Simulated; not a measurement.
This script for a ladder of methods at one geometry of CH5ClMoN2, SMILES [CH3][Mo](=[NH])(=[NH])[Cl] with the program, Python API holds a mistake.

Script `methods_ch5clmon2.py`:
```python
# -*- coding: utf-8 -*-
'''CH5ClMoN2 at several levels of theory.'''

from pathlib import Path

import dft as az
import numpy as np

molecule = (
    az.Crystal.molecule()
    .atom('C', (-1.4446, -0.5545, -0.3865))
    .atom('Mo', (0.3647, 0.576, 0.1073))
    .atom('N', (0.9927, -0.0367, 1.7762))
    .atom('N', (1.752, 0.2708, -1.2463))
    .atom('Cl', (-0.0906, 2.926, 0.2229))
    .atom('H', (-1.3784, -1.5646, -0.134))
    .atom('H', (-2.3138, -0.0732, 0.1746))
    .atom('H', (-1.6521, -0.3995, -1.4926))
    .atom('H', (1.2775, -1.0128, 1.9542))
    .atom('H', (2.5756, -0.1827, -0.9728))
)

setup = molecule.basis(gaussian='def2-SVP')

print('functional    E (Ha)        dipole (D)   HOMO (eV)  LUMO (eV)')
for name in ['b3lyp', 'hf', 'pbe', 'r2scan0', 'r2scan']:
    rep = setup.functional(name).forces().orbitals().run(threads=1, runs_dir='runs').report
    lines = Path(rep['orbitals_path']).read_text().splitlines()
    field_of = lambda key: [line.split('=')[1].strip() for line in lines if line.startswith(key)]
    orbitals = [(27.211386 * float(e), s, float(n)) for e, s, n in zip(field_of('Ene='), field_of('Spin='), field_of('Occup='))]
    homo = max(e for e, _, n in orbitals if n > 0.5)
    lumo = min(e for e, _, n in orbitals if n < 0.5)
    dipole = 4.803205 * np.linalg.norm(rep['charge_distribution']['dipole_moment_e_ang'])
    print(f'{name:10s} {rep["free_energy_ev"] / 27.211386246:14.6f} {dipole:9.3f} {homo:11.3f} {lumo:10.3f}')
```

```console
$ python methods_ch5clmon2.py
Traceback (most recent call last):
  File "methods_ch5clmon2.py", line 23, in <module>
    setup = molecule.basis(gaussian='def2-SVP')
            ^^^^^^^^^^^^^^
AttributeError: 'Crystal' object has no attribute 'basis'
$ echo $?
1
```

What is wrong, and how is it mended?

The fault: settings are called on the crystal, without .calculation(). The correction:

```diff
--- before
+++ after
@@ -22,3 +22,3 @@
 
-setup = molecule.basis(gaussian='def2-SVP')
+setup = molecule.calculation().basis(gaussian='def2-SVP')
```

The mended script runs so:

```console
$ python methods_ch5clmon2.py
functional    E (Ha)        dipole (D)   HOMO (eV)  LUMO (eV)
b3lyp         -678.802838     3.177      -7.566     -3.593
hf            -676.320919     3.829     -10.395     -0.105
pbe           -678.449723     3.026      -6.594     -4.076
r2scan0       -678.583330     3.425      -8.054     -3.506
r2scan        -678.701238     3.254      -6.901     -4.153
```

Total energies depend on the basis set; only differences at equal settings carry meaning. The geometry is a force-field or estimated start, not a minimum of this method, and the basis set is short of its limit. A lower total doesn't mark the better method: functionals have no common bound, and MP2 and coupled cluster aren't variational. def2 sets replace the cores of elements past krypton by effective core potentials. b3lyp holds the VWN-RPA fit, as in Gaussian; the form of ORCA and Turbomole is b3lyp5. Levels such as HOMO and LUMO are orbital energies: with these approximate functionals they aren't the ionisation energy and electron affinity, and their gap isn't the fundamental gap. Finished in 78 s on 1 thread of Arm Neoverse N1, with other jobs on the host, peak memory 0.4 GiB.
